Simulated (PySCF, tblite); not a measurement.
# C₃H₅B: diradical character, part 2 of 4

tblite 0.8.0 and PySCF 2.14.0. Atoms count from 0. The steps go on from the part before.

## Step 8: Diradical character: HF/def2-SVP, geometry of multiplicity 3

Job settings and geometry (Å):

```
{"job": {"kind": "bs", "xc": "HF", "basis": "def2-SVP", "rks": true, "grid": 1}, "charge": 0, "high_spin_multiplicity": 3}
C      0.570031     0.241710     0.198555
B      2.004535     0.392213    -0.181246
C     -0.732136     0.116024     0.546483
C     -1.723795    -0.573448    -0.146454
H      2.818666    -0.435207     0.164805
H      2.364251     1.342790    -0.840129
H     -1.023917     0.622223     1.481574
H     -1.504201    -1.096199    -1.079546
H     -2.746311    -0.598119     0.232899
```

Level: HF/def2-SVP high-spin, broken-symmetry and restricted single points, gas phase.

The log of the run:

```text
high-spin state, multiplicity 3
final grid: 71696 points
cycle   1  E = -140.8972831959  dE =  4.373e-01  |g| = 2.735e-01  |ddm| = 2.092e+00
cycle   2  E = -140.9708568134  dE = -7.357e-02  |g| = 1.072e-01  |ddm| = 4.801e-01
cycle   3  E = -140.9856921598  dE = -1.484e-02  |g| = 5.599e-02  |ddm| = 1.906e-01
cycle   4  E = -140.9916731563  dE = -5.981e-03  |g| = 3.342e-02  |ddm| = 1.130e-01
cycle   5  E = -140.9948496990  dE = -3.177e-03  |g| = 1.619e-02  |ddm| = 9.755e-02
cycle   6  E = -140.9956744980  dE = -8.248e-04  |g| = 4.756e-03  |ddm| = 6.715e-02
cycle   7  E = -140.9957208438  dE = -4.635e-05  |g| = 2.031e-03  |ddm| = 1.362e-02
cycle   8  E = -140.9957293868  dE = -8.543e-06  |g| = 8.606e-04  |ddm| = 5.702e-03
cycle   9  E = -140.9957309875  dE = -1.601e-06  |g| = 2.898e-04  |ddm| = 2.842e-03
cycle  10  E = -140.9957311199  dE = -1.324e-07  |g| = 1.156e-04  |ddm| = 7.318e-04
cycle  11  E = -140.9957311390  dE = -1.916e-08  |g| = 3.803e-05  |ddm| = 2.711e-04
cycle  12  E = -140.9957311417  dE = -2.664e-09  |g| = 1.109e-05  |ddm| = 1.198e-04
converged SCF energy = -140.9957311417

broken-symmetry state, M_S = 0, start: spins of the second site flipped
final grid: 33080 points
cycle   1  E = -140.9680386612  dE = -1.505e-02  |g| = 5.207e-02  |ddm| = 1.640e-01
cycle   2  E = -140.9730433140  dE = -5.005e-03  |g| = 3.439e-02  |ddm| = 8.627e-02
cycle   3  E = -140.9768049705  dE = -3.762e-03  |g| = 1.819e-02  |ddm| = 1.044e-01
cycle   4  E = -140.9778666655  dE = -1.062e-03  |g| = 8.140e-03  |ddm| = 6.578e-02
cycle   5  E = -140.9780391273  dE = -1.725e-04  |g| = 3.327e-03  |ddm| = 2.813e-02
cycle   6  E = -140.9780707685  dE = -3.164e-05  |g| = 1.815e-03  |ddm| = 1.008e-02
cycle   7  E = -140.9780837478  dE = -1.298e-05  |g| = 1.000e-03  |ddm| = 6.817e-03
cycle   8  E = -140.9780899114  dE = -6.164e-06  |g| = 7.013e-04  |ddm| = 4.877e-03
cycle   9  E = -140.9780930053  dE = -3.094e-06  |g| = 6.122e-04  |ddm| = 2.761e-03
cycle  10  E = -140.9780958068  dE = -2.801e-06  |g| = 5.541e-04  |ddm| = 2.644e-03
cycle  11  E = -140.9781002846  dE = -4.478e-06  |g| = 4.691e-04  |ddm| = 4.772e-03
cycle  12  E = -140.9781070575  dE = -6.773e-06  |g| = 3.051e-04  |ddm| = 9.907e-03
cycle  13  E = -140.9781100922  dE = -3.035e-06  |g| = 1.467e-04  |ddm| = 8.580e-03
cycle  14  E = -140.9781105746  dE = -4.824e-07  |g| = 6.824e-05  |ddm| = 3.819e-03
cycle  15  E = -140.9781106189  dE = -4.427e-08  |g| = 2.504e-05  |ddm| = 1.220e-03
cycle  16  E = -140.9781106207  dE = -1.786e-09  |g| = 1.264e-05  |ddm| = 1.728e-04
converged SCF energy = -140.9781106207

<S^2> high spin = 2.2296, broken symmetry = 1.1631
E(HS) - E(BS) = -3867.26 cm-1
J_noodleman = 3867.26 cm-1
J_unprojected = 1933.63 cm-1
J_yamaguchi = 3626.23 cm-1

restricted closed-shell singlet
final grid: 33080 points
cycle   1  E = -140.9310423214  dE = -3.624e-02  |g| = 2.772e-01  |ddm| = 8.353e-01
cycle   2  E = -140.9433474500  dE = -1.231e-02  |g| = 1.722e-01  |ddm| = 4.854e-01
cycle   3  E = -140.9523252033  dE = -8.978e-03  |g| = 2.237e-02  |ddm| = 1.704e-01
cycle   4  E = -140.9526174172  dE = -2.922e-04  |g| = 9.690e-03  |ddm| = 4.550e-02
cycle   5  E = -140.9526963460  dE = -7.893e-05  |g| = 2.802e-03  |ddm| = 3.258e-02
cycle   6  E = -140.9527039279  dE = -7.582e-06  |g| = 1.159e-03  |ddm| = 9.069e-03
cycle   7  E = -140.9527064596  dE = -2.532e-06  |g| = 7.361e-04  |ddm| = 4.093e-03
cycle   8  E = -140.9527083636  dE = -1.904e-06  |g| = 5.397e-04  |ddm| = 3.367e-03
cycle   9  E = -140.9527098953  dE = -1.532e-06  |g| = 4.124e-04  |ddm| = 3.423e-03
cycle  10  E = -140.9527114219  dE = -1.527e-06  |g| = 2.106e-04  |ddm| = 5.504e-03
cycle  11  E = -140.9527117869  dE = -3.651e-07  |g| = 4.565e-05  |ddm| = 3.904e-03
cycle  12  E = -140.9527117909  dE = -3.920e-09  |g| = 1.644e-05  |ddm| = 3.484e-04
converged SCF energy = -140.9527117909
```

Wall time 1.2 s (1 thread of Arm Neoverse V1, shared host); peak memory 0.32 GiB.

The high-spin determinant is itself spin-contaminated (⟨S²⟩ 2.23 against 2.00), which the projection doesn't allow for.

Key values:

| quantity | value |
| --- | --- |
| J (Yamaguchi) | 3626 cm⁻¹ |
| low less high spin, projected | 23.1 kcal/mol |
| closed shell less high spin (no spin gap: the broken-symmetry state lies far lower) | 27.0 kcal/mol |

## Step 9: Diradical character: wB97X/def2-SVP, geometry of multiplicity 3

The job, as its differences from that of step 8:

```diff
@@ -1,2 +1,2 @@
-{"job": {"kind": "bs", "xc": "HF", "basis": "def2-SVP", "rks": true, "grid": 1}, "charge": 0, "high_spin_multiplicity": 3}
+{"job": {"kind": "bs", "xc": "wB97X", "basis": "def2-SVP", "rks": true, "grid": 1}, "charge": 0, "high_spin_multiplicity": 3}
 C      0.570031     0.241710     0.198555
```

Method: wB97X/def2-SVP high-spin, broken-symmetry and restricted single points, gas phase.

The log of the run:

```text
high-spin state, multiplicity 3
final grid: 33080 points
cycle   1  E = -141.8809007007  dE = -1.522e-02  |g| = 4.097e-02  |ddm| = 3.179e-01
cycle   2  E = -141.8835003258  dE = -2.600e-03  |g| = 2.201e-02  |ddm| = 8.440e-02
cycle   3  E = -141.8843292086  dE = -8.289e-04  |g| = 1.366e-02  |ddm| = 3.972e-02
cycle   4  E = -141.8847859754  dE = -4.568e-04  |g| = 4.439e-03  |ddm| = 3.960e-02
cycle   5  E = -141.8848320282  dE = -4.605e-05  |g| = 1.847e-03  |ddm| = 1.295e-02
cycle   6  E = -141.8848367667  dE = -4.738e-06  |g| = 3.873e-04  |ddm| = 5.228e-03
cycle   7  E = -141.8848369602  dE = -1.935e-07  |g| = 1.459e-04  |ddm| = 8.826e-04
cycle   8  E = -141.8848369960  dE = -3.589e-08  |g| = 6.347e-05  |ddm| = 4.338e-04
cycle   9  E = -141.8848370008  dE = -4.731e-09  |g| = 2.283e-05  |ddm| = 9.777e-05
converged SCF energy = -141.8848370008

broken-symmetry state, M_S = 0, start: spins of the second site flipped
final grid: 33080 points
cycle   1  E = -141.8730625625  dE = -5.213e-03  |g| = 2.520e-02  |ddm| = 9.872e-02
cycle   2  E = -141.8743800597  dE = -1.317e-03  |g| = 1.429e-02  |ddm| = 4.497e-02
cycle   3  E = -141.8750394947  dE = -6.594e-04  |g| = 7.600e-03  |ddm| = 4.403e-02
cycle   4  E = -141.8751608211  dE = -1.213e-04  |g| = 3.149e-03  |ddm| = 1.829e-02
cycle   5  E = -141.8751963601  dE = -3.554e-05  |g| = 1.582e-03  |ddm| = 1.165e-02
cycle   6  E = -141.8752069702  dE = -1.061e-05  |g| = 1.403e-03  |ddm| = 3.894e-03
cycle   7  E = -141.8752224295  dE = -1.546e-05  |g| = 1.392e-03  |ddm| = 5.692e-03
cycle   8  E = -141.8752259776  dE = -3.548e-06  |g| = 1.396e-03  |ddm| = 1.291e-03
cycle   9  E = -141.8751813931  dE =  4.458e-05  |g| = 1.324e-03  |ddm| = 1.679e-02
cycle  10  E = -141.8750810024  dE =  1.004e-04  |g| = 1.206e-03  |ddm| = 4.423e-02
cycle  11  E = -141.8750271874  dE =  5.381e-05  |g| = 9.519e-04  |ddm| = 3.072e-02
cycle  12  E = -141.8749391886  dE =  8.800e-05  |g| = 1.806e-03  |ddm| = 8.445e-02
cycle  13  E = -141.8749363076  dE =  2.881e-06  |g| = 1.530e-03  |ddm| = 8.565e-03
cycle  14  E = -141.8749324545  dE =  3.853e-06  |g| = 7.442e-04  |ddm| = 2.472e-02
cycle  15  E = -141.8749328346  dE = -3.801e-07  |g| = 1.733e-04  |ddm| = 7.021e-03
cycle  16  E = -141.8749328701  dE = -3.544e-08  |g| = 1.081e-04  |ddm| = 1.662e-03
cycle  17  E = -141.8749328812  dE = -1.112e-08  |g| = 7.528e-05  |ddm| = 7.118e-04
cycle  18  E = -141.8749328860  dE = -4.790e-09  |g| = 2.957e-05  |ddm| = 1.406e-04
converged SCF energy = -141.8749328860

<S^2> high spin = 2.0601, broken symmetry = 1.0195
E(HS) - E(BS) = -2173.70 cm-1
J_noodleman = 2173.70 cm-1
J_unprojected = 1086.85 cm-1
J_yamaguchi = 2088.87 cm-1

restricted closed-shell singlet
final grid: 33080 points
cycle   1  E = -141.8374630639  dE = -9.212e-03  |g| = 3.821e-01  |ddm| = 8.904e-01
cycle   2  E = -141.8346335538  dE =  2.830e-03  |g| = 3.872e-01  |ddm| = 7.324e-01
cycle   3  E = -141.8761602618  dE = -4.153e-02  |g| = 3.272e-02  |ddm| = 3.545e-01
cycle   4  E = -141.8764954687  dE = -3.352e-04  |g| = 9.473e-03  |ddm| = 3.973e-02
cycle   5  E = -141.8765616728  dE = -6.620e-05  |g| = 3.321e-03  |ddm| = 2.801e-02
cycle   6  E = -141.8765712288  dE = -9.556e-06  |g| = 1.072e-03  |ddm| = 1.117e-02
cycle   7  E = -141.8765731924  dE = -1.964e-06  |g| = 5.860e-04  |ddm| = 4.085e-03
cycle   8  E = -141.8765742079  dE = -1.015e-06  |g| = 4.624e-04  |ddm| = 2.095e-03
cycle   9  E = -141.8765757254  dE = -1.518e-06  |g| = 3.415e-04  |ddm| = 3.787e-03
cycle  10  E = -141.8765772987  dE = -1.573e-06  |g| = 1.625e-04  |ddm| = 6.568e-03
cycle  11  E = -141.8765775879  dE = -2.892e-07  |g| = 3.982e-05  |ddm| = 3.612e-03
cycle  12  E = -141.8765775957  dE = -7.853e-09  |g| = 1.758e-05  |ddm| = 5.905e-04
converged SCF energy = -141.8765775957
```

Run time: 7.4 s. Hardware: 1 thread of Arm Neoverse V1, shared host; peak memory 0.34 GiB.

J and the spin gap of this run are not to be taken as properties: a closed-shell solution lies below the broken-symmetry one.

From this job:

| quantity | value |
| --- | --- |
| closed shell less high spin | 5.2 kcal/mol |

## Step 10: Diradical character: BHandHLYP/def2-SVP, geometry of multiplicity 3

The job, as its differences from that of step 9:

```diff
@@ -1,2 +1,2 @@
-{"job": {"kind": "bs", "xc": "wB97X", "basis": "def2-SVP", "rks": true, "grid": 1}, "charge": 0, "high_spin_multiplicity": 3}
+{"job": {"kind": "bs", "xc": "BHandHLYP", "basis": "def2-SVP", "rks": true, "grid": 1}, "charge": 0, "high_spin_multiplicity": 3}
 C      0.570031     0.241710     0.198555
```

Method: BHandHLYP/def2-SVP high-spin, broken-symmetry and restricted single points, gas phase.

The log of the run:

```text
high-spin state, multiplicity 3
final grid: 33080 points
cycle   1  E = -141.8429200176  dE = -1.049e-02  |g| = 3.560e-02  |ddm| = 3.065e-01
cycle   2  E = -141.8446187392  dE = -1.699e-03  |g| = 2.146e-02  |ddm| = 8.126e-02
cycle   3  E = -141.8450998898  dE = -4.812e-04  |g| = 1.040e-02  |ddm| = 3.060e-02
cycle   4  E = -141.8453860818  dE = -2.862e-04  |g| = 4.218e-03  |ddm| = 3.479e-02
cycle   5  E = -141.8454118499  dE = -2.577e-05  |g| = 1.420e-03  |ddm| = 9.956e-03
cycle   6  E = -141.8454142216  dE = -2.372e-06  |g| = 5.542e-04  |ddm| = 3.452e-03
cycle   7  E = -141.8454145001  dE = -2.784e-07  |g| = 1.473e-04  |ddm| = 8.966e-04
cycle   8  E = -141.8454145409  dE = -4.083e-08  |g| = 1.011e-04  |ddm| = 3.744e-04
cycle   9  E = -141.8454145516  dE = -1.070e-08  |g| = 2.451e-05  |ddm| = 2.000e-04
cycle  10  E = -141.8454145529  dE = -1.279e-09  |g| = 8.376e-06  |ddm| = 7.073e-05
converged SCF energy = -141.8454145529

broken-symmetry state, M_S = 0, start: spins of the second site flipped
final grid: 33080 points
cycle   1  E = -141.8349411475  dE = -6.687e-03  |g| = 2.599e-02  |ddm| = 1.250e-01
cycle   2  E = -141.8363743027  dE = -1.433e-03  |g| = 1.485e-02  |ddm| = 5.478e-02
cycle   3  E = -141.8368765458  dE = -5.022e-04  |g| = 1.110e-02  |ddm| = 3.813e-02
cycle   4  E = -141.8370943258  dE = -2.178e-04  |g| = 3.409e-03  |ddm| = 2.877e-02
cycle   5  E = -141.8371233596  dE = -2.903e-05  |g| = 2.073e-03  |ddm| = 1.007e-02
cycle   6  E = -141.8371398789  dE = -1.652e-05  |g| = 1.379e-03  |ddm| = 6.473e-03
cycle   7  E = -141.8371555305  dE = -1.565e-05  |g| = 1.345e-03  |ddm| = 6.482e-03
cycle   8  E = -141.8371697562  dE = -1.423e-05  |g| = 1.335e-03  |ddm| = 5.894e-03
cycle   9  E = -141.8371762081  dE = -6.452e-06  |g| = 1.336e-03  |ddm| = 2.673e-03
cycle  10  E = -141.8371270257  dE =  4.918e-05  |g| = 1.329e-03  |ddm| = 2.048e-02
[... 15 cycles left out ...]
cycle  26  E = -141.8361846952  dE =  5.356e-05  |g| = 1.031e-02  |ddm| = 1.012e-02
cycle  27  E = -141.8361668695  dE =  1.783e-05  |g| = 7.984e-03  |ddm| = 6.772e-02
cycle  28  E = -141.8361672912  dE = -4.217e-07  |g| = 7.565e-03  |ddm| = 9.012e-03
cycle  29  E = -141.8362318912  dE = -6.460e-05  |g| = 4.798e-03  |ddm| = 2.826e-02
cycle  30  E = -141.8362425087  dE = -1.062e-05  |g| = 2.533e-03  |ddm| = 1.585e-02
cycle  31  E = -141.8361787323  dE =  6.378e-05  |g| = 4.477e-03  |ddm| = 6.661e-02
cycle  32  E = -141.8362141909  dE = -3.546e-05  |g| = 5.731e-04  |ddm| = 1.594e-02
cycle  33  E = -141.8362080876  dE =  6.103e-06  |g| = 3.926e-04  |ddm| = 1.096e-02
cycle  34  E = -141.8362034791  dE =  4.608e-06  |g| = 3.621e-04  |ddm| = 8.062e-03
cycle  35  E = -141.8362086376  dE = -5.158e-06  |g| = 3.580e-04  |ddm| = 8.819e-03
SCF not converged, last energy = -141.8362086376
restart with level shift 0.3
final grid: 33080 points
cycle   1  E = -141.8334942606  dE = -5.240e-03  |g| = 3.292e-02  |ddm| = 8.515e-02
cycle   2  E = -141.8352549024  dE = -1.761e-03  |g| = 2.088e-02  |ddm| = 4.771e-02
cycle   3  E = -141.8363988324  dE = -1.144e-03  |g| = 1.227e-02  |ddm| = 4.519e-02
cycle   4  E = -141.8368579856  dE = -4.592e-04  |g| = 7.311e-03  |ddm| = 3.093e-02
cycle   5  E = -141.8370272434  dE = -1.693e-04  |g| = 3.541e-03  |ddm| = 2.054e-02
cycle   6  E = -141.8370706352  dE = -4.339e-05  |g| = 2.113e-03  |ddm| = 1.012e-02
cycle   7  E = -141.8370869464  dE = -1.631e-05  |g| = 1.401e-03  |ddm| = 5.898e-03
cycle   8  E = -141.8370969030  dE = -9.957e-06  |g| = 1.192e-03  |ddm| = 4.137e-03
cycle   9  E = -141.8371040536  dE = -7.151e-06  |g| = 1.145e-03  |ddm| = 3.030e-03
cycle  10  E = -141.8371106248  dE = -6.571e-06  |g| = 1.136e-03  |ddm| = 2.764e-03
...
cycle  60  E = -141.8364103460  dE =  2.409e-05  |g| = 3.175e-03  |ddm| = 1.840e-02
cycle  61  E = -141.8364093308  dE =  1.015e-06  |g| = 2.017e-03  |ddm| = 7.734e-03
cycle  62  E = -141.8363902721  dE =  1.906e-05  |g| = 2.677e-03  |ddm| = 1.467e-02
cycle  63  E = -141.8364227875  dE = -3.252e-05  |g| = 2.389e-03  |ddm| = 2.602e-02
cycle  64  E = -141.8363951415  dE =  2.765e-05  |g| = 2.592e-03  |ddm| = 2.363e-02
cycle  65  E = -141.8363215427  dE =  7.360e-05  |g| = 5.851e-03  |ddm| = 4.143e-02
cycle  66  E = -141.8363535619  dE = -3.202e-05  |g| = 1.692e-03  |ddm| = 7.636e-03
cycle  67  E = -141.8362805848  dE =  7.298e-05  |g| = 5.998e-03  |ddm| = 4.196e-02
cycle  68  E = -141.8362975933  dE = -1.701e-05  |g| = 2.896e-03  |ddm| = 1.061e-02
cycle  69  E = -141.8362990315  dE = -1.438e-06  |g| = 1.853e-03  |ddm| = 6.682e-03
cycle  70  E = -141.8363107100  dE = -1.168e-05  |g| = 8.310e-04  |ddm| = 8.519e-03
SCF not converged, last energy = -141.8363107100

<S^2> high spin = 2.0757, broken symmetry = 0.9480
E(HS) - E(BS) = -1998.06 cm-1
J_noodleman = 1998.06 cm-1
J_unprojected = 999.03 cm-1
J_yamaguchi = 1771.78 cm-1

restricted closed-shell singlet
final grid: 33080 points
cycle   1  E = -141.7592559309  dE =  2.314e-02  |g| = 5.085e-01  |ddm| = 1.137e+00
cycle   2  E = -141.6981556752  dE =  6.110e-02  |g| = 6.735e-01  |ddm| = 1.224e+00
cycle   3  E = -141.8330222926  dE = -1.349e-01  |g| = 5.232e-02  |ddm| = 6.614e-01
cycle   4  E = -141.8337461721  dE = -7.239e-04  |g| = 1.889e-02  |ddm| = 7.333e-02
cycle   5  E = -141.8338841636  dE = -1.380e-04  |g| = 3.458e-03  |ddm| = 3.311e-02
cycle   6  E = -141.8338893055  dE = -5.142e-06  |g| = 1.254e-03  |ddm| = 6.280e-03
cycle   7  E = -141.8338901184  dE = -8.130e-07  |g| = 4.131e-04  |ddm| = 2.720e-03
cycle   8  E = -141.8338904115  dE = -2.930e-07  |g| = 2.266e-04  |ddm| = 1.276e-03
cycle   9  E = -141.8338906865  dE = -2.750e-07  |g| = 1.687e-04  |ddm| = 1.510e-03
cycle  10  E = -141.8338910278  dE = -3.414e-07  |g| = 8.344e-05  |ddm| = 3.005e-03
cycle  11  E = -141.8338910994  dE = -7.151e-08  |g| = 4.738e-05  |ddm| = 1.658e-03
cycle  12  E = -141.8338911052  dE = -5.837e-09  |g| = 1.543e-05  |ddm| = 5.240e-04
converged SCF energy = -141.8338911052
```

Run time: 18 s. Hardware: 1 thread of Arm Neoverse V1, shared host; peak memory 0.34 GiB.

Diagnosis: the SCF of the broken-symmetry state did not converge, so J is no result here.

## Step 11: Diradical character: HF/def2-SVP in toluene, geometry of multiplicity 3

The job, as its differences from that of step 10:

```diff
@@ -1,2 +1,2 @@
-{"job": {"kind": "bs", "xc": "BHandHLYP", "basis": "def2-SVP", "rks": true, "grid": 1}, "charge": 0, "high_spin_multiplicity": 3}
+{"job": {"kind": "bs", "xc": "HF", "basis": "def2-SVP", "rks": true, "grid": 1, "solvent": "toluene"}, "charge": 0, "high_spin_multiplicity": 3}
 C      0.570031     0.241710     0.198555
```

With the program's defaults for keys left out, this is: HF/def2-SVP high-spin, broken-symmetry and restricted single points, IEF-PCM toluene.

The log of the run:

```text
high-spin state, multiplicity 3
final grid: 33080 points
cycle   1  E = -140.8988906113  dE =  4.358e-01  |g| = 2.727e-01  |ddm| = 2.091e+00
cycle   2  E = -140.9722226300  dE = -7.333e-02  |g| = 1.058e-01  |ddm| = 4.785e-01
cycle   3  E = -140.9869799882  dE = -1.476e-02  |g| = 5.465e-02  |ddm| = 1.902e-01
cycle   4  E = -140.9928512644  dE = -5.871e-03  |g| = 3.286e-02  |ddm| = 1.113e-01
cycle   5  E = -140.9960052680  dE = -3.154e-03  |g| = 1.546e-02  |ddm| = 9.955e-02
cycle   6  E = -140.9967568351  dE = -7.516e-04  |g| = 4.578e-03  |ddm| = 6.443e-02
cycle   7  E = -140.9968001702  dE = -4.334e-05  |g| = 1.959e-03  |ddm| = 1.303e-02
cycle   8  E = -140.9968082296  dE = -8.059e-06  |g| = 8.187e-04  |ddm| = 5.591e-03
cycle   9  E = -140.9968097097  dE = -1.480e-06  |g| = 2.476e-04  |ddm| = 2.782e-03
cycle  10  E = -140.9968098160  dE = -1.063e-07  |g| = 9.796e-05  |ddm| = 6.725e-04
cycle  11  E = -140.9968098291  dE = -1.313e-08  |g| = 3.702e-05  |ddm| = 2.118e-04
cycle  12  E = -140.9968098317  dE = -2.589e-09  |g| = 1.176e-05  |ddm| = 1.129e-04
converged SCF energy = -140.9968098317

broken-symmetry state, M_S = 0, start: spins of the second site flipped
final grid: 33080 points
cycle   1  E = -140.9692550139  dE = -1.500e-02  |g| = 5.195e-02  |ddm| = 1.635e-01
cycle   2  E = -140.9742417427  dE = -4.987e-03  |g| = 3.429e-02  |ddm| = 8.600e-02
cycle   3  E = -140.9780107305  dE = -3.769e-03  |g| = 1.795e-02  |ddm| = 1.051e-01
cycle   4  E = -140.9790603208  dE = -1.050e-03  |g| = 7.867e-03  |ddm| = 6.595e-02
cycle   5  E = -140.9792233295  dE = -1.630e-04  |g| = 3.288e-03  |ddm| = 2.709e-02
cycle   6  E = -140.9792558110  dE = -3.248e-05  |g| = 1.726e-03  |ddm| = 1.055e-02
cycle   7  E = -140.9792675729  dE = -1.176e-05  |g| = 9.785e-04  |ddm| = 6.420e-03
cycle   8  E = -140.9792735700  dE = -5.997e-06  |g| = 6.634e-04  |ddm| = 5.022e-03
cycle   9  E = -140.9792764682  dE = -2.898e-06  |g| = 5.742e-04  |ddm| = 2.725e-03
cycle  10  E = -140.9792791739  dE = -2.706e-06  |g| = 5.166e-04  |ddm| = 2.721e-03
cycle  11  E = -140.9792825415  dE = -3.368e-06  |g| = 4.483e-04  |ddm| = 3.798e-03
cycle  12  E = -140.9792887612  dE = -6.220e-06  |g| = 2.915e-04  |ddm| = 9.475e-03
cycle  13  E = -140.9792916218  dE = -2.861e-06  |g| = 1.326e-04  |ddm| = 8.559e-03
cycle  14  E = -140.9792920166  dE = -3.949e-07  |g| = 5.979e-05  |ddm| = 3.497e-03
cycle  15  E = -140.9792920497  dE = -3.310e-08  |g| = 2.286e-05  |ddm| = 1.044e-03
cycle  16  E = -140.9792920512  dE = -1.526e-09  |g| = 1.129e-05  |ddm| = 1.637e-04
converged SCF energy = -140.9792920512

<S^2> high spin = 2.2283, broken symmetry = 1.1626
E(HS) - E(BS) = -3844.71 cm-1
J_noodleman = 3844.71 cm-1
J_unprojected = 1922.35 cm-1
J_yamaguchi = 3607.51 cm-1

restricted closed-shell singlet
final grid: 33080 points
cycle   1  E = -140.9399446764  dE = -3.312e-02  |g| = 2.447e-01  |ddm| = 6.948e-01
cycle   2  E = -140.9504087528  dE = -1.046e-02  |g| = 1.413e-01  |ddm| = 3.800e-01
cycle   3  E = -140.9565382641  dE = -6.130e-03  |g| = 2.051e-02  |ddm| = 1.357e-01
cycle   4  E = -140.9568112063  dE = -2.729e-04  |g| = 8.563e-03  |ddm| = 4.193e-02
cycle   5  E = -140.9568747760  dE = -6.357e-05  |g| = 2.556e-03  |ddm| = 2.623e-02
cycle   6  E = -140.9568814914  dE = -6.715e-06  |g| = 1.132e-03  |ddm| = 7.651e-03
cycle   7  E = -140.9568839132  dE = -2.422e-06  |g| = 6.754e-04  |ddm| = 4.071e-03
cycle   8  E = -140.9568854187  dE = -1.505e-06  |g| = 4.514e-04  |ddm| = 3.100e-03
cycle   9  E = -140.9568863705  dE = -9.519e-07  |g| = 3.418e-04  |ddm| = 2.562e-03
cycle  10  E = -140.9568872610  dE = -8.904e-07  |g| = 1.816e-04  |ddm| = 3.780e-03
cycle  11  E = -140.9568875149  dE = -2.540e-07  |g| = 4.733e-05  |ddm| = 2.916e-03
cycle  12  E = -140.9568875208  dE = -5.893e-09  |g| = 1.875e-05  |ddm| = 3.816e-04
converged SCF energy = -140.9568875208
```

It took 2.7 s on 1 thread of Arm Neoverse V1, shared host; peak memory 0.35 GiB.

The high-spin determinant is itself spin-contaminated (⟨S²⟩ 2.23 against 2.00), which the projection doesn't allow for.

Key values:

| quantity | value |
| --- | --- |
| J (Yamaguchi) | 3608 cm⁻¹ |
| low less high spin, projected | 23.0 kcal/mol |
| closed shell less high spin (no spin gap: the broken-symmetry state lies far lower) | 25.1 kcal/mol |

[end of part 2 of 4]
